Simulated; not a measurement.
# Lu3P (element-swapped structure): how the settings move a single-point run

Question: which choices in the input matter for Lu3P (element-swapped structure)?

Computed with an electronic-structure code (reference: DFT PBE, plane waves, PAW, scalar-relativistic, no spin polarisation, unless a step's input says otherwise).

## Step 1: Starting point

The structure is trigonal, space group P-3m1 (No. 164). The conventional cell has a = 4.864 Å, b = 4.864 Å, c = 8.543 Å, α = 90.00°, β = 90.00°, γ = 120.00°. Around Lu (site symmetry 3m) lie 3 P at 2.91 Å and 3 Lu at 3.12 Å. P (site symmetry 3m) has 8 Lu at 2.48 to 3.02 Å as nearest neighbours. Lu (site symmetry 3m) has 1 P at 2.48 Å as nearest neighbours. Lu (site symmetry 3m) has 1 P at 2.82 Å and 7 Lu at 2.89 to 3.25 Å as nearest neighbours.

Coordinates:

```cif
data_structure
_symmetry_space_group_name_H-M 'P-3m1'
_symmetry_Int_Tables_number 164
_cell_length_a 4.8644
_cell_length_b 4.8644
_cell_length_c 8.5425
_cell_angle_alpha 90.000
_cell_angle_beta 90.000
_cell_angle_gamma 120.000
_cell_volume 175.06
loop_
_atom_site_label
_atom_site_type_symbol
_atom_site_symmetry_multiplicity
_atom_site_Wyckoff_symbol
_atom_site_fract_x
_atom_site_fract_y
_atom_site_fract_z
_atom_site_occupancy
Lu1 Lu 2 c 0.00000 0.00000 0.20000 1
P1 P 2 d 0.33333 0.66667 0.29000 1
Lu2 Lu 2 d 0.33333 0.66667 0.58000 1
Lu3 Lu 2 d 0.33333 0.66667 0.96000 1
```

## Step 2: Reference

Input file input.yaml:

```yaml
crystal:
  lattice:
    - [4.864448, 0.0, 0.0]
    - [-2.432224, 4.21274, 0.0]
    - [0.0, 0.0, 8.542503]
  atoms:
    - { symbol: Lu, position: [0.0, 0.0, 0.2] }
    - { symbol: Lu, position: [0.0, 0.0, 0.8] }
    - { symbol: P, position: [0.3333, 0.6667, 0.29] }
    - { symbol: P, position: [0.6667, 0.3333, 0.71] }
    - { symbol: Lu, position: [0.3333, 0.6667, 0.58] }
    - { symbol: Lu, position: [0.6667, 0.3333, 0.42] }
    - { symbol: Lu, position: [0.3333, 0.6667, 0.96] }
    - { symbol: Lu, position: [0.6667, 0.3333, 0.04] }
  symmetry: { tolerance: 0.0003 }
kpoints:
  mp_grid: { grid: [4, 4, 2], shift: [0, 0, 0] }
magnetization:
  spin_polarized: false
scf:
  occupations: { method: fermi_dirac, width: 0.019 }
hamiltonian:
  pseudopotentials: { kind: paw }
  xc: pbe
basis:
  ecutwfc: 420
output:
  forces: true
  stress: true
  eigenvalues: true
```

Launch:

```
$ dft run input.yaml --threads 1 --pin off --max-ram 2560MiB --backend cpu --events-out ev --progress --plain --runs-dir out
```

Standard output (excerpt; [...] marks lines left out):

```text
Warning: the atoms were moved onto the symmetric positions of the space group found under crystal.symmetry.tolerance 3.0e-4 (fractional; no operation is sought that the atoms, as they stand in a round, miss by more than twice it, and no atom is moved by as much as it), and the run uses [...]
Warning: RAYON_NUM_THREADS=1 ignored (pool sized by the plan → 1); use --threads N
[...]
Pseudopotentials: kind: paw
Pseudopotential: Lu, paw, valence charge 25, recommended cutoff 420 eV (normal), Lu.paw
Pseudopotential: P, paw, valence charge 5, recommended cutoff 420 eV (normal), P.paw
Functional definition: PBE
[...]
Crystal: 8 atoms, lattice volume = 175.059 Å³
Basis set: ecut = 420 eV, 3431 PW (Γ), exchange–correlation on 72×72×120 points (8 copies of the dense FFT grid, shifted against one another)
Bands: 96, of which v1, the nominal top of the filled ones, is band 80 counted from 1 (79 counted from 0)
Symmetry: 12 space group operations
Space group: P-3m1 (ITA 164), of the structure as read, at distance tolerance 1.7e-3 Å
k-points: 8 of 32
[...]
SCF iter   1: F=—  HF=-89907.673903 eV  |F-HF|=—  |Δ(HF+E_count)|=         —  Δρ=4.60e-3  dr2=2.20e-1  ethr=1.77e-3  ⟨swp⟩=7.1  Hψ=3391  notcnv=0  defer=3
[...]
SCF iter  11: F=-89907.639893 eV  HF=-89907.639893 eV  |F-HF|=3.58e-8  |Δ(HF+E_count)|=   4.17e-7  Δρ=4.87e-6  dr2=6.95e-8  ethr=6.25e-11  ⟨swp⟩=13.0  Hψ=6025  notcnv=0
[...]
SCF converged after 11 iterations
Free energy (F): -89907.639893 eV
[...]
E sigma→0 (E₀):  -89907.630874 eV
Entropy (-TS):   -0.018038 eV (-2.255 meV/atom)
Fermi energy:    15.979261 eV
[...]
--- Forces (eV/Å), atoms counted from 1 ---
  atom   1  Lu    -0.00000000     0.00000000     0.78469017
  atom   2  Lu    -0.00000000     0.00000000    -0.78469017
  atom   3  P      0.00000000    -0.00000000    -1.09186957
  atom   4  P     -0.00000000     0.00000000     1.09186957
  atom   5  Lu     0.00000000     0.00000000     2.55044684
  atom   6  Lu     0.00000000    -0.00000000    -2.55044684
  atom   7  Lu     0.00000000     0.00000000     0.45411780
  atom   8  Lu     0.00000000     0.00000000    -0.45411780
[...]
--- Stress (GPa, compression-positive) ---
        6.094639      -0.000000      -0.000000
       -0.000000       6.094639       0.000000
        0.000000       0.000000       9.993395
  P = ⅓ Tr σ = 7.3942 GPa (73.942 kbar)
--- Band table (eV; the first three rows and the last of 8) ---
[...]
```

It took 11 s on 1 thread of Arm Neoverse V2, shared host; peak memory 0.46 GiB.

## Step 3: Again, with mp_grid.shift [0.5, 0.5, 0.5], xc lda, ecutrho_ratio 8

input.yaml, as its differences from that of step 2:

```diff
@@ -16,3 +16,3 @@
 kpoints:
-  mp_grid: { grid: [4, 4, 2], shift: [0, 0, 0] }
+  mp_grid: { grid: [4, 4, 2], shift: [0.5, 0.5, 0.5] }
 magnetization:
@@ -23,5 +23,6 @@
   pseudopotentials: { kind: paw }
-  xc: pbe
+  xc: lda
 basis:
   ecutwfc: 420
+  ecutrho_ratio: 8
 output:
```

Launch:

```
$ dft run input.yaml --threads 1 --pin off --max-ram 2560MiB --backend cpu --events-out ev --progress --plain --runs-dir out
```

Standard output (excerpt; [...] marks lines left out):

```text
Warning: the atoms were moved onto the symmetric positions of the space group found under crystal.symmetry.tolerance 3.0e-4 (fractional; no operation is sought that the atoms, as they stand in a round, miss by more than twice it, and no atom is moved by as much as it), and the run uses [...]
Warning: crystal.symmetry: narrowed to the stabiliser of the k-point mesh — unitary ops 12 → 4; excluded 8 operations that carry a point of the 4×4×2 mesh (shift [0.5, 0.5, 0.5]) off the mesh (the run samples exactly the mesh kpoints.mp_grid names, as under crystal.symmetry.detect: false, [...]
Warning: RAYON_NUM_THREADS=1 ignored (pool sized by the plan → 1); use --threads N
[...]
Pseudopotentials: kind: paw
Pseudopotential: Lu, paw, valence charge 25, recommended cutoff 420 eV (normal), Lu.paw
Pseudopotential: P, paw, valence charge 5, recommended cutoff 420 eV (normal), P.paw
Functional definition: SPW92
[...]
Crystal: 8 atoms, lattice volume = 175.059 Å³
Basis set: ecut = 420 eV, 3431 PW (Γ)
Bands: 96, of which v1, the nominal top of the filled ones, is band 80 counted from 1 (79 counted from 0)
Symmetry: 4 space group operations
k-points: 10 of 32
[...]
SCF iter   1: F=—  HF=-88412.821664 eV  |F-HF|=—  |Δ(HF+E_count)|=         —  Δρ=6.76e-3  dr2=1.94e-1  ethr=1.77e-3  ⟨swp⟩=6.9  Hψ=4236  notcnv=0  defer=2
[...]
SCF iter  12: F=-88412.771105 eV  HF=-88412.771105 eV  |F-HF|=2.92e-8  |Δ(HF+E_count)|=   6.82e-8  Δρ=2.30e-6  dr2=9.52e-9  ethr=6.25e-11  ⟨swp⟩=13.8  Hψ=6420  notcnv=0
[...]
SCF converged after 12 iterations
Free energy (F): -88412.771105 eV
[...]
E sigma→0 (E₀):  -88412.766767 eV
Entropy (-TS):   -0.008677 eV (-1.085 meV/atom)
Fermi energy:    15.667754 eV
[...]
--- Forces (eV/Å), atoms counted from 1 ---
  atom   1  Lu    -0.07238696     0.04179263     0.59530923
  atom   2  Lu     0.07238696    -0.04179263    -0.59530923
  atom   3  P      0.05409924    -0.03123421    -0.90898031
  atom   4  P     -0.05409924     0.03123421     0.90898031
  atom   5  Lu     0.08232368    -0.04752960     2.33491968
  atom   6  Lu    -0.08232368     0.04752960    -2.33491968
  atom   7  Lu     0.09817657    -0.05668227     0.77274066
  atom   8  Lu    -0.09817657     0.05668227    -0.77274066
[...]
--- Stress (GPa, compression-positive) ---
       -1.382082      -0.012841       0.166165
       -0.012841      -1.396909      -0.095935
        0.166164      -0.095935       3.602509
  P = ⅓ Tr σ = 0.2745 GPa (2.745 kbar)
--- Band table (eV; the first three rows and the last of 10) ---
[...]
```

Wall time 14 s (1 thread of Arm Neoverse V2, shared host); peak memory 0.54 GiB.

A change of functional puts the total energy on another scale; the pressure goes from 7.4 to 0.3 GPa and the largest force goes from 2.55 to 2.34 eV/Å. The k-point mesh and numerical grids changed too.

## Step 4: Changing settings: occupations.method tetrahedron_uncorrected, width left out

input.yaml, as its differences from that of step 2:

```diff
@@ -20,3 +20,3 @@
 scf:
-  occupations: { method: fermi_dirac, width: 0.019 }
+  occupations: { method: tetrahedron_uncorrected }
 hamiltonian:
```

Launch:

```
$ dft run input.yaml --threads 1 --pin off --max-ram 2560MiB --backend cpu --events-out ev --progress --plain --runs-dir out
```

Standard output (excerpt; [...] marks lines left out):

```text
Warning: the atoms were moved onto the symmetric positions of the space group found under crystal.symmetry.tolerance 3.0e-4 (fractional; no operation is sought that the atoms, as they stand in a round, miss by more than twice it, and no atom is moved by as much as it), and the run uses [...]
Warning: RAYON_NUM_THREADS=1 ignored (pool sized by the plan → 1); use --threads N
band count auto-derived: 98 (N_el = 160.0; filled up to band 80; 96 by the electrons, moments and atoms)
[...]
Pseudopotentials: kind: paw
Pseudopotential: Lu, paw, valence charge 25, recommended cutoff 420 eV (normal), Lu.paw
Pseudopotential: P, paw, valence charge 5, recommended cutoff 420 eV (normal), P.paw
Functional definition: PBE
[...]
Crystal: 8 atoms, lattice volume = 175.059 Å³
Basis set: ecut = 420 eV, 3431 PW (Γ), exchange–correlation on 72×72×120 points (8 copies of the dense FFT grid, shifted against one another)
Bands: 98, of which v1, the nominal top of the filled ones, is band 80 counted from 1 (79 counted from 0)
Symmetry: 12 space group operations
[...]
SCF iter  11: F=-89907.592975 eV  HF=-89907.592975 eV  |F-HF|=4.16e-8  |Δ(HF+E_count)|=   4.09e-7  Δρ=4.70e-6  dr2=6.32e-8  ethr=6.25e-11  ⟨swp⟩=11.1  Hψ=5151  notcnv=0
[...]
SCF converged after 11 iterations
Free energy (F): -89907.592975 eV
[...]
E sigma→0 (E₀):  -89907.592975 eV
Entropy (-TS):   -0.020431 eV (-2.554 meV/atom)
Fermi energy:    16.002618 eV
[...]
--- Forces (eV/Å), atoms counted from 1 ---
  atom   1  Lu    -0.00000000    -0.00000000     0.77120491
  atom   2  Lu    -0.00000000     0.00000000    -0.77120491
  atom   3  P      0.00000000     0.00000000    -1.13071560
  atom   4  P      0.00000000    -0.00000000     1.13071560
  atom   5  Lu     0.00000000     0.00000000     2.49003697
  atom   6  Lu     0.00000000     0.00000000    -2.49003697
  atom   7  Lu    -0.00000000     0.00000000     0.43448295
  atom   8  Lu    -0.00000000     0.00000000    -0.43448295
[...]
--- Stress (GPa, compression-positive) ---
        6.051944       0.000000       0.000000
        0.000000       6.051944       0.000000
        0.000000       0.000000      10.389253
  P = ⅓ Tr σ = 7.4977 GPa (74.977 kbar)
--- Band table (eV; the first three rows and the last of 8) ---
[...]
```

Wall time 10 s (1 thread of Arm Neoverse V2, shared host); peak memory 0.46 GiB.

Changing the smearing moves the energy by +4.7 meV/atom (σ→0 values), and the largest force goes from 2.55 to 2.49 eV/Å.

## Step 5: Variant: ecutrho_ratio 9

input.yaml, as its differences from that of step 2:

```diff
@@ -26,2 +26,3 @@
   ecutwfc: 420
+  ecutrho_ratio: 9
 output:
```

Launch:

```
$ dft run input.yaml --threads 1 --pin off --max-ram 2560MiB --backend cpu --events-out ev --progress --plain --runs-dir out
```

Standard output (excerpt; [...] marks lines left out):

```text
Warning: the atoms were moved onto the symmetric positions of the space group found under crystal.symmetry.tolerance 3.0e-4 (fractional; no operation is sought that the atoms, as they stand in a round, miss by more than twice it, and no atom is moved by as much as it), and the run uses [...]
Warning: RAYON_NUM_THREADS=1 ignored (pool sized by the plan → 1); use --threads N
[...]
Pseudopotentials: kind: paw
Pseudopotential: Lu, paw, valence charge 25, recommended cutoff 420 eV (normal), Lu.paw
Pseudopotential: P, paw, valence charge 5, recommended cutoff 420 eV (normal), P.paw
Functional definition: PBE
[...]
Crystal: 8 atoms, lattice volume = 175.059 Å³
Basis set: ecut = 420 eV, 3431 PW (Γ), exchange–correlation on 100×100×180 points (8 copies of the dense FFT grid, shifted against one another)
Bands: 96, of which v1, the nominal top of the filled ones, is band 80 counted from 1 (79 counted from 0)
Symmetry: 12 space group operations
Space group: P-3m1 (ITA 164), of the structure as read, at distance tolerance 1.7e-3 Å
k-points: 8 of 32
[...]
SCF iter  11: F=-89907.639889 eV  HF=-89907.639889 eV  |F-HF|=3.52e-8  |Δ(HF+E_count)|=   4.20e-7  Δρ=4.87e-6  dr2=6.91e-8  ethr=6.25e-11  ⟨swp⟩=13.1  Hψ=6063  notcnv=0
[...]
SCF converged after 11 iterations
Free energy (F): -89907.639889 eV
[...]
E sigma→0 (E₀):  -89907.630870 eV
Entropy (-TS):   -0.018038 eV (-2.255 meV/atom)
Fermi energy:    15.979261 eV
[...]
--- Forces (eV/Å), atoms counted from 1 ---
  atom   1  Lu     0.00000000    -0.00000000     0.78469137
  atom   2  Lu     0.00000000     0.00000000    -0.78469137
  atom   3  P      0.00000000     0.00000000    -1.09187012
  atom   4  P     -0.00000000     0.00000000     1.09187012
  atom   5  Lu    -0.00000000     0.00000000     2.55044738
  atom   6  Lu     0.00000000    -0.00000000    -2.55044738
  atom   7  Lu     0.00000000     0.00000000     0.45411764
  atom   8  Lu     0.00000000     0.00000000    -0.45411764
[...]
--- Stress (GPa, compression-positive) ---
        6.094636       0.000000      -0.000000
        0.000000       6.094636       0.000000
        0.000000       0.000000       9.993393
  P = ⅓ Tr σ = 7.3942 GPa (73.942 kbar)
--- Band table (eV; the first three rows and the last of 8) ---
[...]
```

It took 12 s on 1 thread of Arm Neoverse V2, shared host; peak memory 0.6 GiB.

Changing the numerical grids leaves the energy as it was (0.0 meV/atom).

## Step 6: Comparison

```tsv
run	ending	energy change	pressure (GPa)	gap (eV)	force (eV/Å)	cycles	time
reference	converged	0	7.4	0.00	2.55	11	11 s
1: mp_grid.shift [0.5, 0.5, 0.5], xc lda, ecutrho_ratio 8	converged	not comparable	0.3	0.00	2.34	12	14 s
2: occupations.method tetrahedron_uncorrected, width left out	converged	+4.7 meV/atom (σ→0)	7.5	0.00	2.49	11	10 s
3: ecutrho_ratio 9	converged	0.0 meV/atom	7.4	0.00	2.55	11	12 s
```

Residual by cycle in the longest SCF loop of each run; runs are numbered as in the table. The quantity is the density residual dr2, in eV.

```tsv
cycle	reference	run 1	run 2	run 3
1	0.22	0.194	0.159	0.22
2	0.0423	0.064	0.0465	0.0423
3	0.00943	0.0204	0.00473	0.00943
4	0.00151	0.00224	0.00112	0.00151
5	2.9e-4	5.0e-4	2.3e-4	2.9e-4
6	5.0e-5	1.9e-4	4.9e-5	5.0e-5
7	1.7e-5	8.3e-5	1.8e-5	1.7e-5
8	2.6e-6	9.7e-6	2.9e-6	2.6e-6
9	7.2e-7	2.4e-6	7.8e-7	7.2e-7
10	4.0e-7	9.6e-7	2.6e-7	4.0e-7
11	6.9e-8	1.5e-7	6.3e-8	6.9e-8
12	-	9.5e-9	-	-
```

**Reading.** The pressure spans 0.3 to 7.5 GPa over the reference and the converged variants.

Caveats on the reference run: its mesh is coarse for a cell with so small a gap or none; the cell is far from equilibrium (7 GPa, forces up to 2.6 eV/Å), so its values aren't those of the relaxed material; the structure is made up and not relaxed.
